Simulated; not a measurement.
# Cd2Si: a trial structure relaxed, part 3 of 3

Where does Cd2Si go from the start given, YCu2 type (Imma, No. 74)?

DFT PBE, scalar-relativistic, plane waves, PAW. Earlier steps stand in the parts before.

### 4 Second relaxation, mesh chosen anew

input.yaml

```yaml
crystal:
  lattice:
    - [-1.6326682091, 3.0357614888, 6.4523653636]
    - [1.6326682091, -3.0357614888, 6.4523653636]
    - [1.6326682091, 3.0357614888, -6.4523653636]
  atoms:
    - { symbol: Cd, position: [0.1526115053, 0.1526109846, 5.207e-07] }
    - { symbol: Cd, position: [0.6526104638, 0.1526109846, 0.4999994793] }
    - { symbol: Cd, position: [0.8473884947, 0.8473890154, 0.9999994793] }
    - { symbol: Cd, position: [0.3473895362, 0.8473890154, 0.5000005207] }
    - { symbol: Si, position: [0.7499995219, 0.4999995219, 0.25] }
    - { symbol: Si, position: [0.2500004781, 0.5000004781, 0.75] }
basis:
  ecutwfc: 420
kpoints:
  mp_grid: { grid: [12, 12, 12] }
hamiltonian:
  xc: pbe
scf:
  occupations: { method: gaussian, width: 0.1 }
output:
  forces: true
  stress: true
  eigenvalues: true
relax:
  adjacent_minimum: "off"
  f_tol: 0.01
  max_steps: 80
  cell: { stress_tol: 0.05 }
```

Standard output:

```text
Warning: the atoms were moved onto the symmetric positions of the space group found under crystal.symmetry.tolerance 1.0e-5 (fractional; no operation is sought that the atoms, as they stand in a round, miss by more than twice it, and no atom is moved by as much as it), and the run uses the moved positions. Before a round's move an operation carried an atom to 1.23e-5 Å from where it should land, the largest such distance. Atom 4 (counting from 0) moved farthest, by 6.17e-6 Å; the longest move in fractions of the cell, of whichever atom, is 0.07 of the tolerance, in 1 round. To run the atoms as typed, lower crystal.symmetry.tolerance until the operations that they miss are no longer found, or set crystal.symmetry.detect: false (a key that needs symmetry detection or time reversal refuses this as the deck is read). The positions used, in the order of the run's atom list: position: [0.15261098457499997, 0.152610984575, -1.0850492054327587e-18]; position: [0.652610984575, 0.152610984575, 0.5]; position: [0.847389015425, 0.847389015425, 1.0]; position: [0.347389015425, 0.847389015425, 0.5]; position: [0.75, 0.5, 0.25]; position: [0.25, 0.5, 0.75];
Warning: RAYON_NUM_THREADS=1 ignored (pool sized by the plan → 1); use --threads N
basis.fft_grid_basis auto: the FFT boxes are laid along the combinations [[1, 0, 1], [0, 1, 1], [0, 0, 1]] of the cell's own vectors, 6.072, 3.265 and 7.315 Å long. The dense box has 45×24×50 points. Along the cell's own vectors, as sized, it would have 50×50×50, 2.31 times as many. Of the 16 symmetry operations that the crystal satisfies within crystal.symmetry.tolerance (time reversal apart; of a slab, those that keep its plane) the dense box along the cell's own vectors carries 16, and the one as laid loses 14 of those. basis.fft_grid_basis: typed keeps the cell's own vectors: state it where this run's energies or levels are differenced outside the engine with another run's, or held beside a run that keeps those vectors.
Engine: dft, aarch64-unknown-linux-gnu
Pseudopotentials: kind: paw
Pseudopotential: Cd, paw, valence charge 20, recommended cutoff 420 eV (normal), Cd.paw
Pseudopotential: Si, paw, valence charge 4, recommended cutoff 420 eV (normal), Si.paw
Functional definition: PBE
  parameter kappa = 0.804
  parameter beta = 0.06672455060314922
  exchange = pbe_x(kappa = kappa, mu = beta*pi^2/3)
  correlation = pbe_c(beta = beta)
Crystal: 6 atoms, lattice volume = 127.922 Å³
Basis set: ecut = 420 eV, 2515 PW (Γ), FFT grids on a1+a3, a2+a3, a3, exchange–correlation on 90×48×100 points (8 copies of the dense FFT grid, shifted against one another)
Bands: 53, of which v1, the nominal top of the filled ones, is band 44 counted from 1 (43 counted from 0)
Symmetry: 16 space group operations
Space group: Cmmm (ITA 65), of the structure as read, at distance tolerance 5.0e-5 Å
k-points: 280 of 1728
Non-local potential: Cd, projectors of the file, l = 0: 3, l = 1: 2, l = 2: 2, l = 3: 1
Non-local potential: Si, projectors of the file, l = 0: 2, l = 1: 2, l = 2: 2
PAW form: soft (Blöchl's): semilocal exchange-correlation on the pseudo side does not see the compensation charge
PAW one-centre angular grid: Cd, 590 points (default); XC on 64 Gauss nodes
PAW one-centre angular grid: Si, 110 points (default); XC on 64 Gauss nodes
Initial density: superposition of atomic densities (neutral atoms: chi_scale 0, normalization atom), corrected by the library's trained network
Initial wavefunctions: pseudopotential atomic-orbital guess
Functional: x = pbe(κ = 0.804, μ = 0.2195149727645171), c = pbe(β = 0.06672455060314922)
SCF iter   1: F=—  HF=-34287.480948 eV  |F-HF|=—  |Δ(HF+E_count)|=         —  Δρ=1.28e-3  dr2=6.57e-3  ethr=1.77e-3  ⟨swp⟩=6.8  Hψ=52076  notcnv=0  defer=41
preconditioner: auto → Kerker (q_TF=auto, 2.563 Å⁻¹)  [metal: Δε(μ)=0.003 eV  Ē_g=10.753 eV  σ=0.100 eV  W_gap=0.02  n_scr=38 (ndim 8)  ℏωp=24.6 eV  f_vac=0.000  D(μ)=2.38/eV (n_scr^D=10)]
SCF iter   2: F=—  HF=-34287.482405 eV  |F-HF|=—  |Δ(HF+E_count)|=   1.46e-3  Δρ=8.47e-4  dr2=3.15e-3  ethr=7.46e-6  ⟨swp⟩=2.2  Hψ=22631  notcnv=0  defer=59
SCF iter   3: F=—  HF=-34287.482193 eV  |F-HF|=—  |Δ(HF+E_count)|=   2.12e-4  Δρ=2.52e-4  dr2=1.55e-4  ethr=3.58e-6  ⟨swp⟩=2.0  Hψ=15469  notcnv=0  defer=59
SCF iter   4: F=—  HF=-34287.482170 eV  |F-HF|=—  |Δ(HF+E_count)|=   2.22e-5  Δρ=1.13e-4  dr2=3.38e-5  ethr=1.76e-7  ⟨swp⟩=2.5  Hψ=22548  notcnv=0  defer=59
SCF iter   5: F=—  HF=-34287.482156 eV  |F-HF|=—  |Δ(HF+E_count)|=   1.38e-5  Δρ=2.73e-5  dr2=1.15e-6  ethr=3.84e-8  ⟨swp⟩=2.1  Hψ=21921  notcnv=0  defer=59
SCF iter   6: F=—  HF=-34287.482156 eV  |F-HF|=—  |Δ(HF+E_count)|=   1.52e-7  Δρ=1.06e-5  dr2=2.14e-7  ethr=1.30e-9  ⟨swp⟩=2.9  Hψ=25417  notcnv=0  defer=59
SCF iter   7: F=-34287.482156 eV  HF=-34287.482156 eV  |F-HF|=8.44e-10  |Δ(HF+E_count)|=   3.54e-9  Δρ=2.83e-6  dr2=1.29e-8  ethr=1.14e-10  ⟨swp⟩=8.6  Hψ=55802  notcnv=0
SCF 1 converged in 7 iterations: F = -34287.482156 eV  dr2 = 1.29e-8
relax step   1: F+E_penalty+E_count = -34287.48215631 eV  Δ(F+E_penalty+E_count) = +0.000e0 eV  max|allowed force component| = 4.341e-3 eV/Å  Δτ_max = 0.0000 Å  P = +0.053 GPa  Ω = 127.922 Å³  (7 SCF iters, dr2 threshold 1.00e-7 eV, accepted)
Crystal: 6 atoms, lattice volume = 128.100 Å³
Initial density: handed on by an earlier stage of this run
Initial wavefunctions: those handed on with the density
iter 1 solved again at ethr=6.98e-8 eV; its pass at ethr=3.10e-3 eV (dr2=6.14e-5 eV) is discarded
SCF iter   1: F=—  HF=-34287.482478 eV  |F-HF|=—  |Δ(HF+E_count)|=         —  Δρ=9.19e-5  dr2=2.09e-5  ethr=6.98e-8  ⟨swp⟩=2.2  Hψ=60839  notcnv=0
preconditioner: auto → Kerker (q_TF=auto, 2.563 Å⁻¹)  [metal: Δε(μ)=0.001 eV  Ē_g=10.733 eV  σ=0.100 eV  W_gap=0.00  n_scr=38 (ndim 8)  ℏωp=24.6 eV  f_vac=0.000  D(μ)=2.36/eV (n_scr^D=10)]
SCF iter   2: F=—  HF=-34287.482469 eV  |F-HF|=—  |Δ(HF+E_count)|=   8.49e-6  Δρ=5.43e-5  dr2=8.06e-6  ethr=2.38e-8  ⟨swp⟩=1.1  Hψ=14865  notcnv=0
SCF iter   3: F=—  HF=-34287.482468 eV  |F-HF|=—  |Δ(HF+E_count)|=   1.12e-6  Δρ=1.91e-5  dr2=7.47e-7  ethr=9.16e-9  ⟨swp⟩=2.0  Hψ=16208  notcnv=0
SCF iter   4: F=-34287.482468 eV  HF=-34287.482468 eV  |F-HF|=1.96e-8  |Δ(HF+E_count)|=   1.62e-7  Δρ=5.37e-6  dr2=5.65e-8  ethr=9.42e-11  ⟨swp⟩=3.4  Hψ=56998  notcnv=0
SCF 2 converged in 4 iterations: F = -34287.482468 eV  dr2 = 5.65e-8
relax step   2: F+E_penalty+E_count = -34287.48246795 eV  Δ(F+E_penalty+E_count) = -3.116e-4 eV  max|allowed force component| = 3.727e-3 eV/Å  Δτ_max = 0.0006 Å  P = -0.027 GPa  Ω = 128.100 Å³  energy of the carried Pulay correction = -5.540e-5 eV  (4 SCF iters, dr2 threshold 8.29e-8 eV, accepted)
Crystal: 6 atoms, lattice volume = 128.800 Å³
Basis set: ecut = 420 eV, 2531 PW (Γ), FFT grids on a1+a3, a2+a3, a3, exchange–correlation on 90×48×100 points (8 copies of the dense FFT grid, shifted against one another)
iter 1 solved again at ethr=7.22e-7 eV; its pass at ethr=3.10e-3 eV (dr2=6.35e-4 eV) is discarded
SCF iter   1: F=—  HF=-34287.483011 eV  |F-HF|=—  |Δ(HF+E_count)|=         —  Δρ=6.22e-4  dr2=6.48e-4  ethr=7.22e-7  ⟨swp⟩=2.6  Hψ=73372  notcnv=0
preconditioner: auto → Kerker (q_TF=auto, 2.560 Å⁻¹)  [metal: Δε(μ)=0.003 eV  Ē_g=10.703 eV  σ=0.100 eV  W_gap=0.01  n_scr=38 (ndim 8)  ℏωp=24.5 eV  f_vac=0.000  D(μ)=2.26/eV (n_scr^D=6)]
SCF iter   2: F=—  HF=-34287.483003 eV  |F-HF|=—  |Δ(HF+E_count)|=   7.78e-6  Δρ=4.21e-4  dr2=3.19e-4  ethr=7.22e-7  ⟨swp⟩=1.0  Hψ=14840  notcnv=0
SCF iter   3: F=—  HF=-34287.482973 eV  |F-HF|=—  |Δ(HF+E_count)|=   2.99e-5  Δρ=8.76e-5  dr2=1.53e-5  ethr=3.62e-7  ⟨swp⟩=2.0  Hψ=17226  notcnv=0
SCF iter   4: F=—  HF=-34287.482952 eV  |F-HF|=—  |Δ(HF+E_count)|=   2.20e-5  Δρ=3.31e-5  dr2=1.97e-6  ethr=1.74e-8  ⟨swp⟩=2.0  Hψ=22125  notcnv=0
SCF iter   5: F=—  HF=-34287.482952 eV  |F-HF|=—  |Δ(HF+E_count)|=   4.81e-8  Δρ=9.36e-6  dr2=2.01e-7  ethr=2.24e-9  ⟨swp⟩=2.0  Hψ=22423  notcnv=0
SCF iter   6: F=-34287.482952 eV  HF=-34287.482952 eV  |F-HF|=1.01e-8  |Δ(HF+E_count)|=   2.50e-9  Δρ=2.46e-6  dr2=2.14e-8  ethr=4.17e-11  ⟨swp⟩=4.3  Hψ=49138  notcnv=0
SCF 3 converged in 6 iterations: F = -34287.482952 eV  dr2 = 2.14e-8
relax step   3: F+E_penalty+E_count = -34287.48295155 eV  Δ(F+E_penalty+E_count) = -4.836e-4 eV  max|allowed force component| = 2.325e-2 eV/Å  Δτ_max = 0.0006 Å  P = -0.286 GPa  Ω = 128.800 Å³  energy of the carried Pulay correction = -2.744e-4 eV  (6 SCF iters, dr2 threshold 3.67e-8 eV, accepted)
Crystal: 6 atoms, lattice volume = 128.210 Å³
Basis set: ecut = 420 eV, 2523 PW (Γ), FFT grids on a1+a3, a2+a3, a3, exchange–correlation on 90×48×100 points (8 copies of the dense FFT grid, shifted against one another)
iter 1 solved again at ethr=1.92e-7 eV; its pass at ethr=3.10e-3 eV (dr2=1.69e-4 eV) is discarded
SCF iter   1: F=—  HF=-34287.483973 eV  |F-HF|=—  |Δ(HF+E_count)|=         —  Δρ=2.97e-4  dr2=1.57e-4  ethr=1.92e-7  ⟨swp⟩=2.2  Hψ=72990  notcnv=0
preconditioner: auto → Kerker (q_TF=auto, 2.562 Å⁻¹)  [metal: Δε(μ)=0.005 eV  Ē_g=10.718 eV  σ=0.100 eV  W_gap=0.03  n_scr=38 (ndim 8)  ℏωp=24.5 eV  f_vac=0.000  D(μ)=2.24/eV (n_scr^D=6)]
SCF iter   2: F=—  HF=-34287.483950 eV  |F-HF|=—  |Δ(HF+E_count)|=   2.33e-5  Δρ=1.82e-4  dr2=6.37e-5  ethr=1.78e-7  ⟨swp⟩=1.0  Hψ=14840  notcnv=0
SCF iter   3: F=—  HF=-34287.483943 eV  |F-HF|=—  |Δ(HF+E_count)|=   6.73e-6  Δρ=4.68e-5  dr2=4.67e-6  ethr=7.24e-8  ⟨swp⟩=2.0  Hψ=16940  notcnv=0
SCF iter   4: F=-34287.483942 eV  HF=-34287.483942 eV  |F-HF|=1.67e-7  |Δ(HF+E_count)|=   3.28e-7  Δρ=1.36e-5  dr2=3.71e-7  ethr=4.34e-10  ⟨swp⟩=3.5  Hψ=57110  notcnv=0
SCF 4 converged in 4 iterations: F = -34287.483942 eV  dr2 = 3.71e-7
relax step   4: F+E_penalty+E_count = -34287.48394228 eV  Δ(F+E_penalty+E_count) = -9.907e-4 eV  max|allowed force component| = 1.631e-2 eV/Å  Δτ_max = 0.0009 Å  P = -0.064 GPa  Ω = 128.210 Å³  energy of the carried Pulay correction = -9.091e-5 eV  (4 SCF iters, dr2 threshold 3.82e-7 eV, accepted)
Crystal: 6 atoms, lattice volume = 128.116 Å³
iter 1 solved again at ethr=1.45e-7 eV; its pass at ethr=3.10e-3 eV (dr2=1.27e-4 eV) is discarded
SCF iter   1: F=—  HF=-34287.484314 eV  |F-HF|=—  |Δ(HF+E_count)|=         —  Δρ=1.91e-4  dr2=5.77e-5  ethr=1.45e-7  ⟨swp⟩=2.6  Hψ=63236  notcnv=0
preconditioner: auto → Kerker (q_TF=auto, 2.563 Å⁻¹)  [metal: Δε(μ)=0.009 eV  Ē_g=10.723 eV  σ=0.100 eV  W_gap=0.05  n_scr=38 (ndim 8)  ℏωp=24.5 eV  f_vac=0.000  D(μ)=2.24/eV (n_scr^D=6)]
SCF iter   2: F=—  HF=-34287.484305 eV  |F-HF|=—  |Δ(HF+E_count)|=   9.12e-6  Δρ=1.30e-4  dr2=2.84e-5  ethr=6.56e-8  ⟨swp⟩=1.0  Hψ=14840  notcnv=0
SCF iter   3: F=—  HF=-34287.484301 eV  |F-HF|=—  |Δ(HF+E_count)|=   3.67e-6  Δρ=2.39e-5  dr2=1.28e-6  ethr=3.23e-8  ⟨swp⟩=2.0  Hψ=16152  notcnv=0
SCF iter   4: F=—  HF=-34287.484301 eV  |F-HF|=—  |Δ(HF+E_count)|=   1.54e-7  Δρ=8.42e-6  dr2=1.39e-7  ethr=1.45e-9  ⟨swp⟩=2.8  Hψ=22833  notcnv=0
SCF iter   5: F=-34287.484301 eV  HF=-34287.484301 eV  |F-HF|=1.17e-8  |Δ(HF+E_count)|=   6.24e-9  Δρ=2.91e-6  dr2=2.01e-8  ethr=9.46e-11  ⟨swp⟩=4.5  Hψ=44519  notcnv=0
SCF 5 converged in 5 iterations: F = -34287.484301 eV  dr2 = 2.01e-8
relax step   5: F+E_penalty+E_count = -34287.48430109 eV  Δ(F+E_penalty+E_count) = -3.588e-4 eV  max|allowed force component| = 1.576e-3 eV/Å  Δτ_max = 0.0020 Å  P = -0.004 GPa  Ω = 128.116 Å³  energy of the carried Pulay correction = -6.389e-5 eV  (5 SCF iters, dr2 threshold 8.32e-8 eV, accepted)
Initial wavefunctions: pseudopotential atomic-orbital guess (no wavefunctions were taken with the density)
iter 1 solved again at ethr=1.47e-8 eV; its pass at ethr=3.10e-3 eV (dr2=1.29e-5 eV) is discarded
SCF iter   1: F=—  HF=-34287.484361 eV  |F-HF|=—  |Δ(HF+E_count)|=         —  Δρ=3.52e-5  dr2=2.75e-7  ethr=1.47e-8  ⟨swp⟩=3.2  Hψ=90266  notcnv=0
SCF iter   2: F=—  HF=-34287.484359 eV  |F-HF|=—  |Δ(HF+E_count)|=   2.18e-6  Δρ=1.86e-5  dr2=7.98e-8  ethr=3.13e-10  ⟨swp⟩=2.7  Hψ=23666  notcnv=0
SCF iter   3: F=—  HF=-34287.484359 eV  |F-HF|=—  |Δ(HF+E_count)|=   1.59e-7  Δρ=9.84e-7  dr2=2.22e-9  ethr=9.07e-11  ⟨swp⟩=2.2  Hψ=23595  notcnv=0
SCF iter   4: F=—  HF=-34287.484359 eV  |F-HF|=—  |Δ(HF+E_count)|=  3.06e-10  Δρ=4.59e-7  dr2=8.21e-10  ethr=2.52e-12  ⟨swp⟩=2.1  Hψ=24686  notcnv=0
SCF iter   5: F=-34287.484359 eV  HF=-34287.484359 eV  |F-HF|=2.18e-11  |Δ(HF+E_count)|=  3.64e-11  Δρ=1.23e-7  dr2=2.61e-11  ethr=1.00e-12  ⟨swp⟩=3.3  Hψ=52836  notcnv=0
SCF 6 converged in 5 iterations: F = -34287.484359 eV  dr2 = 2.61e-11
relax step   6: F+E_penalty+E_count = -34287.48435870 eV  Δ(F+E_penalty+E_count) = -5.761e-5 eV  max|allowed force component| = 1.561e-3 eV/Å  Δτ_max = 0.0000 Å  P = -0.004 GPa  Ω = 128.116 Å³  stress off target by 1.61e-2 GPa  SCF on the basis re-selected at this cell (its energy is not comparable with the rows above)  (5 SCF iters)
basis re-selected at this cell: Δ(F+E_penalty+E_count) = -5.761e-5 eV, ΔP = -0.000 GPa vs the last step (what re-selecting the basis moved, of the pressure what is left beyond the Pulay correction that the steps carried, after the strain that the cell walked since its last selection, with what the two solves' SCF thresholds leave and, on support functions, any second-order correction that the steps lacked; it is no measure of the basis error at this ecutwfc). This SCF's stress stands 1.61e-2 GPa from its target on what of the cell is left free (relax.cell.stress_tol is 5.00e-2 GPa) and its largest allowed force component is 1.56e-3 eV/Å (relax.f_tol is 1.00e-2 eV/Å): within both
SCF converged after 5 iterations
Free energy (F): -34287.484359 eV
Harris-Foulkes:  -34287.484359 eV  (|F-HF|=2.18e-11)
Internal energy: -34287.473181 eV  (E = F + TS)
E sigma→0 (E₀):  -34287.478770 eV
Entropy (-TS):   -0.011178 eV (-1.863 meV/atom)
Fermi energy:    11.863798 eV
--- Per-component energies (eV) ---
  E_band       = -1730.321914
  E_kinetic    = 2094.004743
  E_local      = -14191.739803  (includes V_loc(G=0)·N_el)
  E_nonlocal   = 180.405619
  E_hartree    = 6661.972995
  E_xc         = -817.297139
  E_vxc        = -979.899830  (∫ρ·V_xc dr)
  E_paw        = -17352.361769  (= ΣΔE_a)
  E_vpaw       = -2157.038845  (= ΣTr[D̂ρ^β])
  E_aug_tail   = 0.000072  (compensation charges beyond the density's cutoff)
  E_ewald      = -10862.457897
  E_smearing   = -0.011178  (= −TS)
  E_closure    = 0.000000  (closes the sum)
  Σ components = -34287.484359   (vs F -34287.484359, Δ=0.00e0)
--- Forces (eV/Å), atoms counted from 1 ---
  atom   1  Cd     0.00000000    -0.00000000     0.00156142
  atom   2  Cd     0.00000000    -0.00000000     0.00156142
  atom   3  Cd     0.00000000    -0.00000000    -0.00156142
  atom   4  Cd     0.00000000    -0.00000000    -0.00156142
  atom   5  Si     0.00000000     0.00000000     0.00000000
  atom   6  Si     0.00000000     0.00000000     0.00000000
  max |Σ_I F_I| component: 2.08e-17 eV/Å
--- Stress (GPa, compression-positive) ---
       -0.005812       0.000000       0.000000
        0.000000       0.009826       0.000000
        0.000000      -0.000000      -0.016060
  P = ⅓ Tr σ = -0.0040 GPa (-0.040 kbar)
--- Band table (eV; the first three rows and the last of 280) ---
  k-point 0: bands = ["-90.9986", "-90.9968", "-90.9968", "-90.9950", "-52.0758", "-52.0732", "-52.0547", "-52.0518", "-52.0467", "-52.0443", "-52.0438", "-52.0415", "-52.0386", "-52.0362", "-52.0329", "-52.0308", "1.3235", "2.3399", "2.4575", "2.5009", "2.5855", "2.6728", "2.7236", "2.8971", "2.9462", "2.9557", "2.9888", "3.0401", "3.0950", "3.2184", "3.2272", "3.4364", "3.4480", "3.4995", "3.5140", "3.5174", "3.5695", "5.7173", "6.4688", "6.4790", "7.0191", "8.8247", "9.2411", "14.0148", "14.9923", "15.0869", "15.7402", "16.0836", "16.2135", "16.4956", "16.7089", "16.7114", "17.9117"]
  k-point 1: bands = ["-90.9985", "-90.9968", "-90.9968", "-90.9951", "-52.0752", "-52.0727", "-52.0546", "-52.0517", "-52.0474", "-52.0450", "-52.0443", "-52.0420", "-52.0390", "-52.0367", "-52.0329", "-52.0309", "1.4252", "2.3648", "2.4498", "2.5325", "2.6053", "2.7017", "2.7535", "2.8861", "2.9126", "2.9593", "3.0025", "3.0646", "3.0791", "3.1959", "3.2200", "3.4071", "3.4193", "3.4947", "3.4971", "3.5353", "3.5628", "5.5515", "6.6043", "6.6473", "7.3865", "8.3724", "9.9426", "13.0589", "14.6978", "14.7569", "15.5419", "15.8956", "16.1221", "16.1598", "16.7093", "17.6844", "17.7512"]
  k-point 2: bands = ["-90.9983", "-90.9967", "-90.9967", "-90.9952", "-52.0733", "-52.0711", "-52.0542", "-52.0516", "-52.0491", "-52.0470", "-52.0457", "-52.0437", "-52.0398", "-52.0377", "-52.0329", "-52.0312", "1.7090", "2.4269", "2.4353", "2.6145", "2.6581", "2.7441", "2.7657", "2.9050", "2.9086", "2.9794", "2.9961", "2.9988", "3.1115", "3.1981", "3.1986", "3.3333", "3.4064", "3.4639", "3.4800", "3.5453", "3.5616", "5.3209", "6.9808", "7.1446", "8.0080", "8.2167", "11.0367", "11.5478", "13.2990", "14.5292", "14.6823", "15.1111", "15.2767", "16.7714", "16.8378", "17.8472", "18.3841"]
  k-point 279: bands = ["-90.9986", "-90.9968", "-90.9968", "-90.9950", "-52.0758", "-52.0732", "-52.0544", "-52.0521", "-52.0467", "-52.0443", "-52.0438", "-52.0415", "-52.0386", "-52.0362", "-52.0332", "-52.0305", "1.5475", "2.2233", "2.3559", "2.4849", "2.6670", "2.7481", "2.8458", "2.9081", "2.9636", "2.9685", "2.9794", "3.0297", "3.0818", "3.0843", "3.2598", "3.4335", "3.4637", "3.5124", "3.5169", "3.5298", "3.7552", "4.3629", "5.2522", "6.9594", "10.1368", "10.3480", "10.5680", "11.6173", "11.9820", "12.0774", "13.7543", "16.0853", "16.3640", "17.2297", "19.0987", "19.4776", "19.7199"]
--- Relaxed structure (5 steps of the walk, 5 accepted, 1 SCFs on fresh bases) ---
  F+E_penalty+E_count = -34287.48435870 eV   max|allowed force component| = 1.561e-3 eV/Å   (the final SCF, on the basis selected at the relaxed cell)
  cell:  # Å, volume = 128.1158 Å³
    - [-1.6612829846393773, 3.0043937622761936, 6.417148633680499]
    - [1.6612829846393773, -3.0043937622761936, 6.417148633680499]
    - [1.6612829846393773, 3.0043937622761936, -6.417148633680499]
  atoms:
    - { symbol: Cd, position: [0.1526205980158526, 0.15262059801585265, -2.3706588276799597e-18] }
    - { symbol: Cd, position: [0.6526205980158526, 0.1526205980158526, 0.4999999999999999] }
    - { symbol: Cd, position: [0.8473794019841473, 0.8473794019841474, 1.0] }
    - { symbol: Cd, position: [0.34737940198414735, 0.8473794019841474, 0.5] }
    - { symbol: Si, position: [0.7499999999999999, 0.49999999999999994, 0.24999999999999994] }
    - { symbol: Si, position: [0.24999999999999992, 0.5, 0.7499999999999999] }
```

Run time: 7.5 min. Hardware: 1 thread of an Arm CPU, shared host; peak memory 1.3 GiB.

The steps of the relaxation:

| step | E - E(step 1) (eV/cell) | largest force component (eV/Å) | pressure (GPa) | volume (Å³) |
| --- | --- | --- | --- | --- |
| 1 | 0.0000 | 0.0043 | 0.05 | 127.92 |
| 2 | -0.0003 | 0.0037 | -0.03 | 128.10 |
| 3 | -0.0008 | 0.0232 | -0.29 | 128.80 |
| 4 | -0.0018 | 0.0163 | -0.06 | 128.21 |
| 5 | -0.0021 | 0.0016 | 0.00 | 128.12 |
| 6 | -0.0022 | 0.0016 | 0.00 | 128.12 |

Step 1 is the start. Step 6 repeats the geometry before it on a plane-wave basis chosen anew for that cell, so its energy need not be comparable with the rows above.

|  | before | after | change |
| --- | --- | --- | --- |
| a (Å) | 7.315 | 7.278 | -0.5 % |
| b (Å) | 7.315 | 7.278 | -0.5 % |
| c (Å) | 7.315 | 7.278 | -0.5 % |
| α (°) | 154.21 | 153.61 | -0.4 % |
| β (°) | 130.96 | 131.24 | +0.2 % |
| γ (°) | 56.22 | 56.29 | +0.1 % |
| volume (Å³/atom) | 21.32 | 21.35 | +0.2 % |
| shortest distance (Å) | 2.975 | 2.975 | 0.0 % |
| space group (0.01 Å) | Cmmm | Cmmm | same |

Forces and stress were held to the start's 16 operations: a distortion of lower symmetry was not tested.

### 5 Results

This closing draws on all 3 parts. Changes of volume or cell count from the first structure of part 1.

Formation energies count from the elements, computed with the same settings in runs not shown here.

| quantity | value |
| --- | --- |
| cell | a = 3.323 Å, b = 12.834 Å, c = 3.004 Å, α = 90.00°, β = 90.00°, γ = 90.00° |
| space group | Cmmm (No. 65) |
| volume | 21.35 Å³/atom |
| gap on the mesh | none (metal) |
| formation energy from the elements | +0.325 eV/atom |

The structure ended in another space group than at the start: Imma to Cmmm. The formation energy of +0.32 eV/atom is positive, so the elements lie lower than this structure; another structure of the compound can lie lower.
